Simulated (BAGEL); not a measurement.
# UHF/3-21G (density fitting with qzvpp-jkfit) run of GaHSCl (SMILES [SH][Ga][Cl])

Aim: the vertical ionisation energy of GaHSCl at UHF/3-21G (density fitting with qzvpp-jkfit), from 2 runs. 

Program for the calculation: BAGEL 1.2.2.

2 further runs of the same task are left out: 2 that didn't finish.

### Step 1. The system as given

GaHSCl has 4 atoms, charge 0, and is taken as a doublet. SMILES: `[SH][Ga][Cl]`. The coordinates come from a PBE0-D4/def2-TZVP relaxation.

Bond lengths: S1–Ga2 2.233 Å, Ga2–Cl3 2.170 Å, S1–H4 1.346 Å. Angles: S1–Ga2–Cl3 116.7°, Ga2–S1–H4 90.9°.

### Step 2. A single-point energy at UHF/3-21G (density fitting with qzvpp-jkfit)

calc.json reads:

```json
{ "bagel" : [

{
  "title" : "molecule",
  "basis" : "3-21g",
  "df_basis" : "qzvpp-jkfit",
  "angstrom" : true,
  "geometry" : [
    { "atom" : "S", "xyz" : [   -1.045400,    0.685400,   -0.952900 ] },
    { "atom" : "Ga", "xyz" : [    0.031200,   -1.171000,   -0.334800 ] },
    { "atom" : "Cl", "xyz" : [    1.459900,   -0.975000,    1.287000 ] },
    { "atom" : "H", "xyz" : [   -0.390100,    1.400400,   -0.019500 ] }
  ]
},
{ "title" : "uhf", "nopen" : 1 },
{ "title" : "print", "file" : "orbitals.molden", "orbitals" : true }

]}
```

Launch:

```bash
$ BAGEL_NUM_THREADS=1 BAGEL calc.json > calc.out
```

What it wrote:

```text
* using 1 threads per process

  ===============================================================
  ===============================================================

  *** Geometry ***

  { "atom" : "S", "xyz" : [     -1.975520,      1.295218,     -1.800720 ] },
  { "atom" : "Ga", "xyz" : [      0.058959,     -2.212869,     -0.632680 ] },
  { "atom" : "Cl", "xyz" : [      2.758811,     -1.842483,      2.432078 ] },
  { "atom" : "H", "xyz" : [     -0.737182,      2.646372,     -0.036850 ] },

  Number of auxiliary basis functions:      540

  Since a DF basis is specified, we compute 2- and 3-index integrals:
    o Being stored without compression. Storage requirement is 0.011 GB

  Number of basis functions:       50
  Number of electrons      :       65

    * METHOD: MOLECULE                             0.20

  *** Open-shell HF ***

  === Nuclear Repulsion ===
   299.7119789370

      * DIIS with orbital gradients will be used.

  === UHF iteration (3-21g) ===
      0      -2767.28123509          0.01875007           0.10
      1      -2767.33947969          0.00675510           0.10
      2      -2767.34829856          0.00257789           0.10
      3      -2767.35002672          0.00090700           0.10
      4      -2767.35077316          0.00020068           0.11
      5      -2767.35083815          0.00007315           0.11
      6      -2767.35084962          0.00003512           0.11
      7      -2767.35085441          0.00001678           0.10
      8      -2767.35085565          0.00000393           0.10
      9      -2767.35085571          0.00000156           0.10
     10      -2767.35085572          0.00000074           0.10
     11      -2767.35085572          0.00000031           0.10
     12      -2767.35085572          0.00000010           0.10
     13      -2767.35085572          0.00000004           0.10
     14      -2767.35085572          0.00000002           0.10
     15      -2767.35085572          0.00000001           0.10
     16      -2767.35085572          0.00000000           0.10
    * SCF iteration converged.

    * S^2 (UHF) is 0.7558

    * Permanent dipole moment:
           (    0.223181,     0.560986,     0.412747) a.u.

    * METHOD: UHF                                  1.91

    * METHOD: PRINT                                0.01

  ===============================================================
```

It took 2.4 s on 1 thread of Arm Neoverse V2, shared host; peak memory 0.09 GiB.

### Step 3. The singlet cation, same level

input.json reads:

```json
{ "bagel": [

{
  "title": "molecule",
  "basis": "3-21g",
  "df_basis": "qzvpp-jkfit",
  "angstrom": "true",
  "geometry": [
    { "atom": "S", "xyz": [   -1.045400,    0.685400,   -0.952900 ] },
    { "atom": "Ga", "xyz": [    0.031200,   -1.171000,   -0.334800 ] },
    { "atom": "Cl", "xyz": [    1.459900,   -0.975000,    1.287000 ] },
    { "atom": "H", "xyz": [   -0.390100,    1.400400,   -0.019500 ] }
  ]
},
{
  "title": "hf",
  "charge": 1
},
{
  "title": "print",
  "file": "orbitals.molden",
  "orbitals": "true"
}

]}
```

Launch:

```bash
$ BAGEL_NUM_THREADS=1 BAGEL input.json > input.out
```

What it wrote:

```text
* using 1 threads per process

  ===============================================================
  ===============================================================

  *** Geometry ***

  { "atom" : "S", "xyz" : [     -1.975520,      1.295218,     -1.800720 ] },
  { "atom" : "Ga", "xyz" : [      0.058959,     -2.212869,     -0.632680 ] },
  { "atom" : "Cl", "xyz" : [      2.758811,     -1.842483,      2.432078 ] },
  { "atom" : "H", "xyz" : [     -0.737182,      2.646372,     -0.036850 ] },

  Number of auxiliary basis functions:      540

  Since a DF basis is specified, we compute 2- and 3-index integrals:
    o Being stored without compression. Storage requirement is 0.011 GB

  Number of basis functions:       50
  Number of electrons      :       65

    * METHOD: MOLECULE                             0.20

  *** RHF ***

  === Nuclear Repulsion ===
   299.7119789370

      * DIIS with orbital gradients will be used.

  === RHF iteration (3-21g) ===
      0      -2766.95449209          0.01051495           0.08
      1      -2767.01925027          0.00430732           0.06
      2      -2767.02821901          0.00086975           0.07
      3      -2767.02880522          0.00021248           0.07
      4      -2767.02885152          0.00007866           0.06
      5      -2767.02885781          0.00003507           0.06
      6      -2767.02885939          0.00001169           0.05
      7      -2767.02885961          0.00000281           0.07
      8      -2767.02885962          0.00000102           0.06
      9      -2767.02885963          0.00000046           0.07
     10      -2767.02885963          0.00000012           0.06
     11      -2767.02885963          0.00000005           0.06
     12      -2767.02885963          0.00000002           0.07
     13      -2767.02885963          0.00000001           0.07
    * SCF iteration converged.

    * Permanent dipole moment:
           (    0.494761,     1.177145,     0.895627) a.u.

    * METHOD: HF                                   1.05

    * METHOD: PRINT                                0.01

  ===============================================================
```

Run time: 1.5 s. Hardware: 1 thread of Arm Neoverse V2, shared host; peak memory 0.09 GiB.

### Step 4. Outcome

At UHF/3-21G (density fitting with qzvpp-jkfit):

```
                                          quantity           value
                      doublet GaHSCl: total energy  -2767.35086 Eh
                     doublet GaHSCl: dipole moment          1.86 D
                              doublet GaHSCl: ⟨S²⟩           0.756
                      singlet cation: total energy  -2767.02886 Eh
                       singlet cation: HOMO energy       -16.69 eV
                       singlet cation: LUMO energy        -8.08 eV
                     singlet cation: HOMO–LUMO gap         8.61 eV
vertical ionisation energy (to the singlet cation)        8.762 eV
```

**Reading.** The vertical ionisation energy comes to 8.76 eV (202 kcal/mol). Only the singlet of the ionised species was computed; a triplet could lie lower.
